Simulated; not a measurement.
# Mg2Au: which structure is lowest, part 4 of 4

Which of 2 starting structures gives the lowest energy for Mg2Au? Each is relaxed alike.

DFT PBE, scalar-relativistic, plane waves, PAW. Earlier steps stand in the parts before.

**7. Full relaxation (candidate B)**

File input.yaml:

```yaml
crystal:
  lattice:
    - [0.0, 3.8562582352, 3.8562582352]
    - [3.8562582352, 0.0, 3.8562582352]
    - [3.8562582352, 3.8562582352, 0.0]
  atoms:
    - { symbol: Mg, position: [0.625, 0.625, 0.625] }
    - { symbol: Mg, position: [0.125, 0.625, 0.625] }
    - { symbol: Mg, position: [0.625, 0.625, 0.125] }
    - { symbol: Mg, position: [0.625, 0.125, 0.625] }
    - { symbol: Au, position: [0.0, 0.0, 0.0] }
    - { symbol: Au, position: [0.25, 0.25, 0.25] }
basis:
  ecutwfc: 420
kpoints:
  mp_grid: { grid: [8, 8, 8] }
hamiltonian:
  xc: pbe
scf:
  occupations: { method: gaussian, width: 0.1 }
output:
  forces: true
  stress: true
  eigenvalues: true
relax:
  adjacent_minimum: "off"
  f_tol: 0.01
  max_steps: 80
  cell: { stress_tol: 0.05 }
```

Started as:

```console
$ dft run input.yaml --threads 1 --pin off --max-ram 2560MiB --backend cpu --events-out ev --progress --plain --runs-dir out
```

What it wrote:

```text
Warning: RAYON_NUM_THREADS=1 ignored (pool sized by the plan → 1); use --threads N
Engine: dft, x86_64-unknown-linux-gnu
Pseudopotentials: kind: paw
Pseudopotential: Mg, paw, valence charge 10, recommended cutoff 420 eV (normal), Mg.paw
Pseudopotential: Au, paw, valence charge 19, recommended cutoff 420 eV (normal), Au.paw
Functional definition: PBE
  parameter kappa = 0.804
  parameter beta = 0.06672455060314922
  exchange = pbe_x(kappa = kappa, mu = beta*pi^2/3)
  correlation = pbe_c(beta = beta)
Crystal: 6 atoms, lattice volume = 114.691 Å³
Basis set: ecut = 420 eV, 2229 PW (Γ), exchange–correlation on 80×80×80 points (8 copies of the dense FFT grid, shifted against one another)
Bands: 47, of which v1, the nominal top of the filled ones, is band 39 counted from 1 (38 counted from 0)
Symmetry: 48 space group operations
Space group: Fd-3m (ITA 227), of the structure as read, at distance tolerance 4.9e-5 Å
k-points: 29 of 512
Non-local potential: Mg, projectors of the file, l = 0: 3, l = 1: 2, l = 2: 1
Non-local potential: Au, projectors of the file, l = 0: 3, l = 1: 2, l = 2: 2, l = 3: 1
PAW form: soft (Blöchl's): semilocal exchange-correlation on the pseudo side does not see the compensation charge
PAW one-centre angular grid: Mg, 110 points (default); XC on 64 Gauss nodes
PAW one-centre angular grid: Au, 590 points (default); XC on 64 Gauss nodes
Initial density: superposition of atomic densities (neutral atoms: chi_scale 0, normalization atom), corrected by the library's trained network
Initial wavefunctions: pseudopotential atomic-orbital guess
Functional: x = pbe(κ = 0.804, μ = 0.2195149727645171), c = pbe(β = 0.06672455060314922)
SCF iter   1: F=—  HF=-33994.078632 eV  |F-HF|=—  |Δ(HF+E_count)|=         —  Δρ=1.68e-3  dr2=5.86e-3  ethr=1.77e-3  ⟨swp⟩=8.0  Hψ=5334  notcnv=0  defer=5
preconditioner: auto → Kerker (q_TF=auto, 2.559 Å⁻¹)  [metal: Δε(μ)=0.095 eV  Ē_g=7.349 eV  σ=0.100 eV  W_gap=0.50  n_scr=26 (ndim 8)  ℏωp=19.0 eV  f_vac=0.000  D(μ)=1.19/eV (n_scr^D=0)]
SCF iter   2: F=—  HF=-33994.078232 eV  |F-HF|=—  |Δ(HF+E_count)|=   3.99e-4  Δρ=7.09e-4  dr2=1.18e-3  ethr=7.52e-6  ⟨swp⟩=2.1  Hψ=2033  notcnv=0  defer=5
preconditioner: auto → Resta (q_TF=auto, 2.559 Å⁻¹)  ε∞=7.7  [insulator: Δε(μ)=0.100 eV  Ē_g=7.364 eV  σ=0.100 eV  W_gap=0.52  n_scr=26 (ndim 8)  ℏωp=19.0 eV  f_vac=0.000  D(μ)=1.20/eV (n_scr^D=0)  ε∞_Penn≈7.7]
SCF iter   3: F=—  HF=-33994.077890 eV  |F-HF|=—  |Δ(HF+E_count)|=   3.43e-4  Δρ=2.37e-4  dr2=1.22e-4  ethr=1.51e-6  ⟨swp⟩=2.0  Hψ=1478  notcnv=0  defer=5
SCF iter   4: F=—  HF=-33994.077858 eV  |F-HF|=—  |Δ(HF+E_count)|=   3.13e-5  Δρ=5.71e-5  dr2=3.45e-6  ethr=1.57e-7  ⟨swp⟩=2.0  Hψ=1749  notcnv=0  defer=5
SCF iter   5: F=—  HF=-33994.077857 eV  |F-HF|=—  |Δ(HF+E_count)|=   1.53e-6  Δρ=1.47e-5  dr2=3.65e-7  ethr=4.43e-9  ⟨swp⟩=2.0  Hψ=2356  notcnv=0  defer=5
SCF iter   6: F=-33994.077857 eV  HF=-33994.077857 eV  |F-HF|=3.19e-8  |Δ(HF+E_count)|=   1.25e-7  Δρ=6.17e-6  dr2=4.43e-8  ethr=1.28e-10  ⟨swp⟩=8.6  Hψ=5507  notcnv=0
SCF 1 converged in 6 iterations: F = -33994.077857 eV  dr2 = 4.43e-8
relax step   1: F+E_penalty+E_count = -33994.07785669 eV  Δ(F+E_penalty+E_count) = +0.000e0 eV  max|allowed force component| = 1.369e-17 eV/Å  Δτ_max = 0.0000 Å  P = +1.900 GPa  Ω = 114.691 Å³  (6 SCF iters, dr2 threshold 1.00e-7 eV, accepted)
Crystal: 6 atoms, lattice volume = 118.437 Å³
Basis set: ecut = 420 eV, 2277 PW (Γ), exchange–correlation on 80×80×80 points (8 copies of the dense FFT grid, shifted against one another)
Initial density: handed on by an earlier stage of this run
Initial wavefunctions: those handed on with the density
iter 1 solved again at ethr=1.31e-4 eV; its pass at ethr=3.10e-3 eV (dr2=1.02e-1 eV) is discarded
SCF iter   1: F=—  HF=-33994.126932 eV  |F-HF|=—  |Δ(HF+E_count)|=         —  Δρ=5.66e-3  dr2=1.04e-1  ethr=1.31e-4  ⟨swp⟩=1.2  Hψ=5819  notcnv=0
preconditioner: auto → Resta (q_TF=auto, 2.545 Å⁻¹)  ε∞=7.5  [insulator: Δε(μ)=0.098 eV  Ē_g=7.324 eV  σ=0.100 eV  W_gap=0.51  n_scr=26 (ndim 8)  ℏωp=18.7 eV  f_vac=0.000  D(μ)=1.24/eV (n_scr^D=0)  ε∞_Penn≈7.5]
SCF iter   2: F=—  HF=-33994.103881 eV  |F-HF|=—  |Δ(HF+E_count)|=   2.31e-2  Δρ=1.91e-3  dr2=1.04e-2  ethr=1.31e-4  ⟨swp⟩=2.0  Hψ=1746  notcnv=0
SCF iter   3: F=—  HF=-33994.101125 eV  |F-HF|=—  |Δ(HF+E_count)|=   2.76e-3  Δρ=8.77e-4  dr2=1.97e-3  ethr=1.33e-5  ⟨swp⟩=1.9  Hψ=1523  notcnv=0
SCF iter   4: F=—  HF=-33994.100463 eV  |F-HF|=—  |Δ(HF+E_count)|=   6.62e-4  Δρ=1.44e-4  dr2=2.79e-5  ethr=2.53e-6  ⟨swp⟩=2.0  Hψ=1791  notcnv=0
SCF iter   5: F=—  HF=-33994.100453 eV  |F-HF|=—  |Δ(HF+E_count)|=   9.25e-6  Δρ=3.77e-5  dr2=2.07e-6  ethr=3.58e-8  ⟨swp⟩=2.0  Hψ=2445  notcnv=0
SCF iter   6: F=-33994.100453 eV  HF=-33994.100453 eV  |F-HF|=9.48e-8  |Δ(HF+E_count)|=   5.25e-7  Δρ=1.22e-5  dr2=6.90e-8  ethr=7.69e-10  ⟨swp⟩=7.2  Hψ=5884  notcnv=0
SCF 2 converged in 6 iterations: F = -33994.100453 eV  dr2 = 6.90e-8
relax step   2: F+E_penalty+E_count = -33994.10045274 eV  Δ(F+E_penalty+E_count) = -2.260e-2 eV  max|allowed force component| = 1.879e-17 eV/Å  Δτ_max = 0.0000 Å  P = +0.123 GPa  Ω = 118.437 Å³  energy of the carried Pulay correction = -4.707e-4 eV  (6 SCF iters, dr2 threshold 6.00e-7 eV, accepted)
Crystal: 6 atoms, lattice volume = 118.706 Å³
iter 1 solved again at ethr=5.46e-7 eV; its pass at ethr=3.10e-3 eV (dr2=4.26e-4 eV) is discarded
SCF iter   1: F=—  HF=-33994.100649 eV  |F-HF|=—  |Δ(HF+E_count)|=         —  Δρ=3.95e-4  dr2=5.05e-4  ethr=5.46e-7  ⟨swp⟩=2.0  Hψ=5074  notcnv=0
preconditioner: auto → Resta (q_TF=auto, 2.544 Å⁻¹)  ε∞=7.7  [insulator: Δε(μ)=0.100 eV  Ē_g=7.193 eV  σ=0.100 eV  W_gap=0.50  n_scr=26 (ndim 8)  ℏωp=18.7 eV  f_vac=0.000  D(μ)=1.13/eV (n_scr^D=0)  ε∞_Penn≈7.7]
SCF iter   2: F=—  HF=-33994.100551 eV  |F-HF|=—  |Δ(HF+E_count)|=   9.83e-5  Δρ=1.29e-4  dr2=5.01e-5  ethr=5.46e-7  ⟨swp⟩=2.0  Hψ=1713  notcnv=0
SCF iter   3: F=—  HF=-33994.100537 eV  |F-HF|=—  |Δ(HF+E_count)|=   1.44e-5  Δρ=6.28e-5  dr2=9.46e-6  ethr=6.42e-8  ⟨swp⟩=2.0  Hψ=1635  notcnv=0
SCF iter   4: F=—  HF=-33994.100529 eV  |F-HF|=—  |Δ(HF+E_count)|=   7.17e-6  Δρ=1.09e-5  dr2=1.37e-7  ethr=1.21e-8  ⟨swp⟩=2.0  Hψ=2494  notcnv=0
SCF iter   5: F=-33994.100529 eV  HF=-33994.100529 eV  |F-HF|=1.69e-8  |Δ(HF+E_count)|=   4.10e-8  Δρ=4.60e-6  dr2=1.93e-8  ethr=4.89e-11  ⟨swp⟩=6.0  Hψ=5154  notcnv=0
SCF 3 converged in 5 iterations: F = -33994.100529 eV  dr2 = 1.93e-8
relax step   3: F+E_penalty+E_count = -33994.10052934 eV  Δ(F+E_penalty+E_count) = -7.659e-5 eV  max|allowed force component| = 1.793e-17 eV/Å  Δτ_max = 0.0000 Å  P = +0.007 GPa  Ω = 118.706 Å³  energy of the carried Pulay correction = -5.039e-4 eV  (5 SCF iters, dr2 threshold 3.81e-8 eV, accepted)
Initial wavefunctions: pseudopotential atomic-orbital guess (no wavefunctions were taken with the density)
iter 1 solved again at ethr=3.74e-8 eV; its pass at ethr=3.10e-3 eV (dr2=2.92e-5 eV) is discarded
SCF iter   1: F=—  HF=-33994.100888 eV  |F-HF|=—  |Δ(HF+E_count)|=         —  Δρ=1.46e-4  dr2=1.03e-6  ethr=3.74e-8  ⟨swp⟩=3.7  Hψ=8813  notcnv=0
preconditioner: auto → Resta (q_TF=auto, 2.544 Å⁻¹)  ε∞=7.8  [insulator: Δε(μ)=0.101 eV  Ē_g=7.184 eV  σ=0.100 eV  W_gap=0.50  n_scr=26 (ndim 8)  ℏωp=18.7 eV  f_vac=0.000  D(μ)=1.12/eV (n_scr^D=0)  ε∞_Penn≈7.8]
SCF iter   2: F=—  HF=-33994.100976 eV  |F-HF|=—  |Δ(HF+E_count)|=   8.83e-5  Δρ=7.37e-5  dr2=2.50e-7  ethr=1.32e-9  ⟨swp⟩=2.0  Hψ=2427  notcnv=0
SCF iter   3: F=—  HF=-33994.101005 eV  |F-HF|=—  |Δ(HF+E_count)|=   2.90e-5  Δρ=1.04e-5  dr2=1.23e-8  ethr=3.20e-10  ⟨swp⟩=2.2  Hψ=1854  notcnv=0
SCF iter   4: F=—  HF=-33994.101006 eV  |F-HF|=—  |Δ(HF+E_count)|=   5.33e-7  Δρ=6.98e-7  dr2=2.49e-10  ethr=1.57e-11  ⟨swp⟩=2.0  Hψ=2485  notcnv=0
SCF iter   5: F=-33994.101006 eV  HF=-33994.101006 eV  |F-HF|=1.46e-11  |Δ(HF+E_count)|=  8.88e-10  Δρ=1.42e-7  dr2=1.63e-11  ethr=1.00e-12  ⟨swp⟩=5.1  Hψ=4622  notcnv=0
SCF 4 converged in 5 iterations: F = -33994.101006 eV  dr2 = 1.63e-11
relax step   4: F+E_penalty+E_count = -33994.10100552 eV  Δ(F+E_penalty+E_count) = -4.762e-4 eV  max|allowed force component| = 3.431e-17 eV/Å  Δτ_max = 0.0000 Å  P = +0.004 GPa  Ω = 118.706 Å³  stress off target by 4.45e-3 GPa  SCF on the basis re-selected at this cell (its energy is not comparable with the rows above)  (5 SCF iters)
basis re-selected at this cell: Δ(F+E_penalty+E_count) = -4.762e-4 eV, ΔP = -0.003 GPa vs the last step (what re-selecting the basis moved, of the pressure what is left beyond the Pulay correction that the steps carried, after the strain that the cell walked since its last selection, with what the two solves' SCF thresholds leave and, on support functions, any second-order correction that the steps lacked; it is no measure of the basis error at this ecutwfc). This SCF's stress stands 4.45e-3 GPa from its target on what of the cell is left free (relax.cell.stress_tol is 5.00e-2 GPa) and its largest allowed force component is 3.43e-17 eV/Å (relax.f_tol is 1.00e-2 eV/Å): within both
SCF converged after 5 iterations
Free energy (F): -33994.101006 eV
Harris-Foulkes:  -33994.101006 eV  (|F-HF|=1.46e-11)
Internal energy: -33994.095399 eV  (E = F + TS)
E sigma→0 (E₀):  -33994.098202 eV
Entropy (-TS):   -0.005607 eV (-0.934 meV/atom)
Fermi energy:    10.074995 eV
--- Per-component energies (eV) ---
  E_band       = -2048.339471
  E_kinetic    = 1508.490311
  E_local      = -10670.889160  (includes V_loc(G=0)·N_el)
  E_nonlocal   = 528.408585
  E_hartree    = 4057.727171
  E_xc         = -571.068079
  E_vxc        = -698.712978  (∫ρ·V_xc dr)
  E_paw        = -20580.359580  (= ΣΔE_a)
  E_vpaw       = -831.093618  (= ΣTr[D̂ρ^β])
  E_aug_tail   = 0.002837  (compensation charges beyond the density's cutoff)
  E_ewald      = -8266.407484
  E_smearing   = -0.005607  (= −TS)
  E_closure    = 0.000000  (closes the sum)
  Σ components = -33994.101006   (vs F -33994.101006, Δ=0.00e0)
--- Forces (eV/Å), atoms counted from 1 ---
  atom   1  Mg     0.00000000    -0.00000000    -0.00000000
  atom   2  Mg     0.00000000    -0.00000000     0.00000000
  atom   3  Mg     0.00000000     0.00000000     0.00000000
  atom   4  Mg     0.00000000    -0.00000000     0.00000000
  atom   5  Au    -0.00000000     0.00000000    -0.00000000
  atom   6  Au     0.00000000    -0.00000000     0.00000000
  max |Σ_I F_I| component: 1.04e-17 eV/Å
--- Stress (GPa, compression-positive) ---
        0.004451      -0.000000      -0.000000
        0.000000       0.004451      -0.000000
       -0.000000      -0.000000       0.004451
  P = ⅓ Tr σ = 0.0045 GPa (0.045 kbar)
--- Band table (eV; the first three rows and the last of 29) ---
  k-point 0: bands = ["-95.1978", "-95.1973", "-65.6753", "-65.6606", "-65.6606", "-65.6606", "-46.6168", "-46.6168", "-46.6168", "-46.6084", "-46.6084", "-46.6084", "-32.4988", "-32.4522", "-32.4522", "-32.4522", "-32.4390", "-32.4390", "-32.3959", "-32.3959", "-32.3959", "-32.3672", "-32.3672", "-32.3672", "2.3750", "5.7078", "5.7078", "5.8827", "5.8827", "5.8827", "6.2500", "6.2500", "6.2500", "6.7712", "6.7712", "8.6696", "9.4984", "11.1866", "11.1866", "11.1866", "11.7413", "11.7413", "11.7413", "11.8951", "12.8709", "12.8709", "12.8709"]
  k-point 1: bands = ["-95.1978", "-95.1973", "-65.6749", "-65.6610", "-65.6606", "-65.6606", "-46.6169", "-46.6169", "-46.6167", "-46.6085", "-46.6083", "-46.6083", "-32.4956", "-32.4513", "-32.4509", "-32.4509", "-32.4383", "-32.4383", "-32.3974", "-32.3974", "-32.3959", "-32.3714", "-32.3678", "-32.3678", "2.5004", "5.6773", "5.6773", "5.8542", "5.9335", "5.9335", "6.1330", "6.2488", "6.2488", "6.7716", "6.7716", "8.5385", "9.1718", "10.5671", "10.8315", "10.8315", "11.3791", "12.2291", "12.2291", "12.4968", "12.4968", "13.0160", "14.0199"]
  k-point 2: bands = ["-95.1977", "-95.1973", "-65.6737", "-65.6621", "-65.6606", "-65.6606", "-46.6171", "-46.6171", "-46.6164", "-46.6089", "-46.6081", "-46.6081", "-32.4878", "-32.4481", "-32.4481", "-32.4476", "-32.4352", "-32.4352", "-32.4020", "-32.4020", "-32.3959", "-32.3832", "-32.3690", "-32.3690", "2.8704", "5.6500", "5.6500", "5.7432", "5.8218", "5.9671", "5.9671", "6.3003", "6.3003", "6.7643", "6.7643", "7.8403", "8.7873", "10.2308", "10.4246", "10.4246", "11.6331", "11.8823", "11.8823", "13.1180", "13.1180", "14.6364", "15.9893"]
  k-point 28: bands = ["-95.1975", "-95.1975", "-65.6679", "-65.6679", "-65.6606", "-65.6606", "-46.6180", "-46.6180", "-46.6126", "-46.6126", "-46.6073", "-46.6073", "-32.4516", "-32.4516", "-32.4388", "-32.4388", "-32.4210", "-32.4210", "-32.4197", "-32.4197", "-32.4035", "-32.4035", "-32.3773", "-32.3773", "4.9175", "4.9175", "5.2765", "5.2765", "6.0163", "6.0163", "6.1114", "6.1114", "6.7876", "6.7876", "6.8303", "6.8303", "7.0464", "7.0464", "10.7727", "10.7727", "11.9054", "11.9054", "15.5550", "15.5550", "15.6520", "15.6520", "16.7449"]
--- Relaxed structure (3 steps of the walk, 3 accepted, 1 SCFs on fresh bases) ---
  F+E_penalty+E_count = -33994.10100552 eV   max|allowed force component| = 3.431e-17 eV/Å   (the final SCF, on the basis selected at the relaxed cell)
  cell:  # Å, volume = 118.7063 Å³
    - [-1.910764512335845e-35, 3.900748412643049, 3.900748412643049]
    - [3.900748412643049, 2.5476860164477955e-34, 3.900748412643049]
    - [3.900748412643049, 3.900748412643049, 9.553822561679234e-35]
  atoms:
    - { symbol: Mg, position: [0.625, 0.625, 0.625] }
    - { symbol: Mg, position: [0.125, 0.625, 0.625] }
    - { symbol: Mg, position: [0.625, 0.625, 0.125] }
    - { symbol: Mg, position: [0.625, 0.125, 0.625] }
    - { symbol: Au, position: [-4.393989769923745e-35, 7.593461370038418e-35, -5.64229309493461e-35] }
    - { symbol: Au, position: [0.25, 0.25, 0.25] }
```

Wall time 36 s (1 thread of Intel Xeon at 2.70GHz, shared host); peak memory 0.47 GiB.

Step by step:

| step | E - E(step 1) (eV/cell) | largest force component (eV/Å) | pressure (GPa) | volume (Å³) |
| --- | --- | --- | --- | --- |
| 1 | 0.0000 | 0.0000 | 1.90 | 114.69 |
| 2 | -0.0226 | 0.0000 | 0.12 | 118.44 |
| 3 | -0.0227 | 0.0000 | 0.01 | 118.71 |
| 4 | -0.0231 | 0.0000 | 0.00 | 118.71 |

Step 1 is the start. Step 4 repeats the geometry before it on a plane-wave basis chosen anew for that cell, so its energy need not be comparable with the rows above.

Lengths and angles in the start's conventional setting:

|  | before | after | change |
| --- | --- | --- | --- |
| a (Å) | 7.713 | 7.801 | +1.2 % |
| b (Å) | 7.713 | 7.801 | +1.2 % |
| c (Å) | 7.713 | 7.801 | +1.2 % |
| volume (Å³/atom) | 19.12 | 19.78 | +3.5 % |
| shortest distance (Å) | 2.727 | 2.758 | +1.2 % |
| space group (0.01 Å) | Fd-3m | Fd-3m | same |

The run keeps the 48 symmetry operations of the start, so it could not have lowered the symmetry.

**8. Ranking**

This closing draws on all 4 parts.

Formation energies count from the elements, computed with the same settings in runs not shown here.

```
candidate                                    start  space group at the end  atoms  volume (Å³/atom)  energy above the lowest (meV/atom)  gap on the mesh (eV)  formation energy (eV/atom)
        A    anti-anatase type (I4_1/amd, No. 141)                I4_1/amd      6             23.73                                 0.0                  0.00                      -0.228
        B  cubic Laves (C15) type (Fd-3m, No. 227)                   Fd-3m      6             19.78                               187.4                  0.00                      -0.040
```

In words: The lowest is A, in I4_1/amd; B follows 187 meV/atom higher. Other structures, not tried here, may lie lower. With -0.23 eV/atom the lowest lies under the elements, which doesn't yet make it stable against other compounds of them. Spin-orbit coupling is left out for Au.
